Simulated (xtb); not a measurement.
# C2H4BrGeN (SMILES N#C[CH2][GeH2][Br]) at GFN2-xTB

What is the vertical ionisation energy of C2H4BrGeN at GFN2-xTB? 

Program for the calculation: xtb 6.7.1.

17 further runs of the same task are left out: 17 set aside as unsound or not needed.

### 1 The structure to begin with

C2H4BrGeN has 9 atoms, charge 0, and is taken as a singlet. SMILES: `N#C[CH2][GeH2][Br]`. Geometry: a GFN2-xTB relaxation, a rough one for these elements and not checked as a minimum. This is one conformer, not always the lowest.

Bond lengths: N1–C2 1.143 Å, C2–C3 1.432 Å, C3–Ge4 2.005 Å, Ge4–Br5 2.271 Å, C3–H6 1.094 Å, C3–H7 1.092 Å, Ge4–H8 1.514 Å, Ge4–H9 1.508 Å. Some angles: N1–C2–C3 177.3°, C2–C3–Ge4 109.1°, C3–Ge4–Br5 108.4°, C2–C3–H6 109.6°, C2–C3–H7 109.4°, Ge4–C3–H6 109.9°, Ge4–C3–H7 109.9°, C3–Ge4–H8 110.7°, C3–Ge4–H9 112.7°, Br5–Ge4–H8 106.4°.

### 2 Energy and gradient at GFN2-xTB

Contents of .CHRG:

```
0
```

Contents of .UHF:

```
0
```

Contents of mol.coord:

```
$coord
     -3.519614907115      1.012326284962      3.545201798843  n
     -1.597309904101      1.042013882380      2.560616693390  c
      0.770611416361      0.985133126029      1.253228571329  c
      0.480179408267     -1.319312293907     -1.740116507339  ge
     -1.833714642292      0.664200938283     -4.761051587427  br
      1.263962215717      2.891621121380      0.626633182926  h
      2.240667163230      0.300126303113      2.527659869777  h
      3.052833657072     -1.817916531890     -2.888899915760  h
     -0.857595509878     -3.758155035827     -1.123272105739  h
$end
```

Command:

```sh
$ xtb mol.coord --grad > xtb.out 2> xtb.err
```

Log:

```text
* xtb version 6.7.1
[...]
          :  # basis functions                  36          :
[...]
          :  # electrons                        28          :
[...]
          :  Hamiltonian                  GFN2-xTB          :
[...]
          :  net charge                          0          :
          :  unpaired electrons                  0          :
[...]
   *** convergence criteria satisfied after 15 iterations ***
[...]
         ::                     SUMMARY                     ::
         :::::::::::::::::::::::::::::::::::::::::::::::::::::
         :: total energy             -15.254331107674 Eh    ::
         :: gradient norm              0.000573531564 Eh/a0 ::
         :: HOMO-LUMO gap              5.677963961011 eV    ::
         ::.................................................::
         :: SCC energy               -15.437558560697 Eh    ::
         :: -> isotropic ES            0.007049088628 Eh    ::
         :: -> anisotropic ES          0.002387254719 Eh    ::
         :: -> anisotropic XC          0.007126941678 Eh    ::
         :: -> dispersion             -0.006389338123 Eh    ::
         :: repulsion energy           0.183227453023 Eh    ::
         :: add. restraining           0.000000000000 Eh    ::
         :: total charge               0.000000000000 e     ::
         :::::::::::::::::::::::::::::::::::::::::::::::::::::
[...]
        14        2.0000           -0.4355859             -11.8529 (HOMO)
        15                         -0.2269246              -6.1749 (LUMO)
[...]
     #   Z          covCN         q      C6AA      α(0)
     1   7 n        0.911    -0.235    26.158     7.397
     2   6 c        1.941     0.115    28.254     8.584
     3   6 c        3.708    -0.091    22.391     6.763
     4  32 ge       3.644     0.209   167.806    23.272
     5  35 br       0.842    -0.132   188.456    22.134
     6   1 h        0.924     0.079     1.994     2.208
     7   1 h        0.924     0.068     2.104     2.268
     8   1 h        0.935    -0.009     3.216     2.804
     9   1 h        0.936    -0.003     3.104     2.754
[...]
     #   Z sym  total        # sym  WBO       # sym  WBO       # sym  WBO
 ---------------------------------------------------------------------------
     1   7 n    3.018 --     2 c    2.822
     2   6 c    3.951 --     1 n    2.822     3 c    1.075
     3   6 c    3.991 --     2 c    1.075     7 h    0.935     6 h    0.929
                             4 ge   0.818
     4  32 ge   3.739 --     5 br   1.171     3 c    0.818     9 h    0.815
                             8 h    0.809
     5  35 br   1.336 --     4 ge   1.171
     6   1 h    0.994 --     3 c    0.929
     7   1 h    0.995 --     3 c    0.935
     8   1 h    1.000 --     4 ge   0.809
     9   1 h    1.000 --     4 ge   0.815
 ---------------------------------------------------------------------------
[...]
molecular dipole:
                 x           y           z       tot (Debye)
 q only:        1.145      -0.298      -0.137
   full:        2.134      -0.783       0.685       6.035
molecular quadrupole (traceless):
[...]
          | TOTAL ENERGY              -15.254331107674 Eh   |
          | GRADIENT NORM               0.000573531564 Eh/α |
          | HOMO-LUMO GAP               5.677963961011 eV   |
           -------------------------------------------------
[...]
```

Standard error:

```text
normal termination of xtb
```

Run time: 0.03 s. Hardware: 1 thread of Intel Xeon 6975P-C (Granite Rapids), shared host.

### 3 The doublet cation

Contents of coord:

```
$coord angs
    -1.8625000     0.5357000     1.8760400  N
    -0.8452600     0.5514100     1.3550200  C
     0.4077900     0.5213100     0.6631800  C
     0.2541000    -0.6981500    -0.9208300  Ge
    -0.9703600     0.3514800    -2.5194400  Br
     0.6688600     1.5301800     0.3316000  H
     1.1857100     0.1588200     1.3375800  H
     1.6154900    -0.9620000    -1.5287400  H
    -0.4538200    -1.9887300    -0.5944100  H
$end
```

Command:

```sh
$ xtb coord --json --gfn2 -c 1 -u 1 --grad -P 1 > run.log 2> xtb.err
```

Log:

```text
* xtb version 6.7.1
[...]
          :  # basis functions                  36          :
[...]
          :  # electrons                        27          :
[...]
          :  Hamiltonian                  GFN2-xTB          :
[...]
          :  net charge                          1          :
          :  unpaired electrons                  1          :
[...]
   *** convergence criteria satisfied after 28 iterations ***
[...]
         ::                     SUMMARY                     ::
         :::::::::::::::::::::::::::::::::::::::::::::::::::::
         :: total energy             -14.714654418306 Eh    ::
         :: gradient norm              0.027113928606 Eh/a0 ::
         :: HOMO-LUMO gap              5.842784047880 eV    ::
         ::.................................................::
         :: SCC energy               -14.897881871334 Eh    ::
         :: -> isotropic ES            0.098258347452 Eh    ::
         :: -> anisotropic ES         -0.002427549925 Eh    ::
         :: -> anisotropic XC          0.014729351851 Eh    ::
         :: -> dispersion             -0.005495486600 Eh    ::
         :: repulsion energy           0.183227453028 Eh    ::
         :: add. restraining           0.000000000000 Eh    ::
         :: total charge               1.000000000035 e     ::
         :::::::::::::::::::::::::::::::::::::::::::::::::::::
[...]
        14        1.3216           -0.6432402             -17.5035 (HOMO)
        15                         -0.4285218             -11.6607 (LUMO)
[...]
     #   Z          covCN         q      C6AA      α(0)
     1   7 N        0.911    -0.024    21.718     6.740
     2   6 C        1.941     0.147    27.524     8.472
     3   6 C        3.708    -0.072    22.026     6.708
     4  32 Ge       3.644     0.216   167.657    23.262
     5  35 Br       0.842     0.154   180.589    21.667
     6   1 H        0.924     0.160     1.328     1.802
     7   1 H        0.924     0.161     1.322     1.798
     8   1 H        0.935     0.137     1.481     1.903
     9   1 H        0.936     0.122     1.597     1.976
[...]
     #   Z sym  total        # sym  WBO       # sym  WBO       # sym  WBO
 ---------------------------------------------------------------------------
     1   7 N    3.089 --     2 C    2.763
     2   6 C    3.931 --     1 N    2.763     3 C    1.080
     3   6 C    3.872 --     2 C    1.080     7 H    0.896     6 H    0.893
                             4 Ge   0.767
     4  32 Ge   3.502 --     5 Br   1.099     3 C    0.767     9 H    0.747
                             8 H    0.719
     5  35 Br   1.404 --     4 Ge   1.099
     6   1 H    0.971 --     3 C    0.893
     7   1 H    0.970 --     3 C    0.896
     8   1 H    0.925 --     4 Ge   0.719
     9   1 H    0.926 --     4 Ge   0.747
 ---------------------------------------------------------------------------
[...]
molecular dipole:
                 x           y           z       tot (Debye)
 q only:        0.492      -0.322      -0.938
   full:        0.904      -0.512      -0.850       3.410
molecular quadrupole (traceless):
[...]
          | TOTAL ENERGY              -14.714654418306 Eh   |
          | GRADIENT NORM               0.027113928606 Eh/α |
          | HOMO-LUMO GAP               5.842784047880 eV   |
           -------------------------------------------------
[...]
```

Standard error:

```text
normal termination of xtb
```

It took 0.033 s on 1 thread of Intel Xeon 6975P-C (Granite Rapids), shared host.

### 4 What came out

Level: GFN2-xTB.

```
                                          quantity          value
                   singlet C2H4BrGeN: total energy   -15.25433 Eh
                  singlet C2H4BrGeN: dipole moment         6.04 D
                    singlet C2H4BrGeN: HOMO energy      -11.85 eV
                    singlet C2H4BrGeN: LUMO energy       -6.17 eV
                  singlet C2H4BrGeN: HOMO–LUMO gap        5.68 eV
              singlet C2H4BrGeN: dispersion energy  -16.78 kJ/mol
       singlet C2H4BrGeN: largest force on an atom     0.017 eV/Å
 singlet C2H4BrGeN: mean polarisability (D4 model)     78.2 bohr³
                      doublet cation: total energy   -14.71465 Eh
       doublet cation: HOMO energy (partly filled)      -17.50 eV
                       doublet cation: LUMO energy      -11.66 eV
                 doublet cation: dispersion energy  -14.43 kJ/mol
          doublet cation: largest force on an atom     0.859 eV/Å
    doublet cation: mean polarisability (D4 model)     74.3 bohr³
vertical ionisation energy (to the doublet cation)      14.685 eV
```

**Reading.** The vertical ionisation energy comes to 14.69 eV (1417 kJ/mol). xTB total energies overstate such differences by several eV unless an empirical shift is taken off; none is applied here.
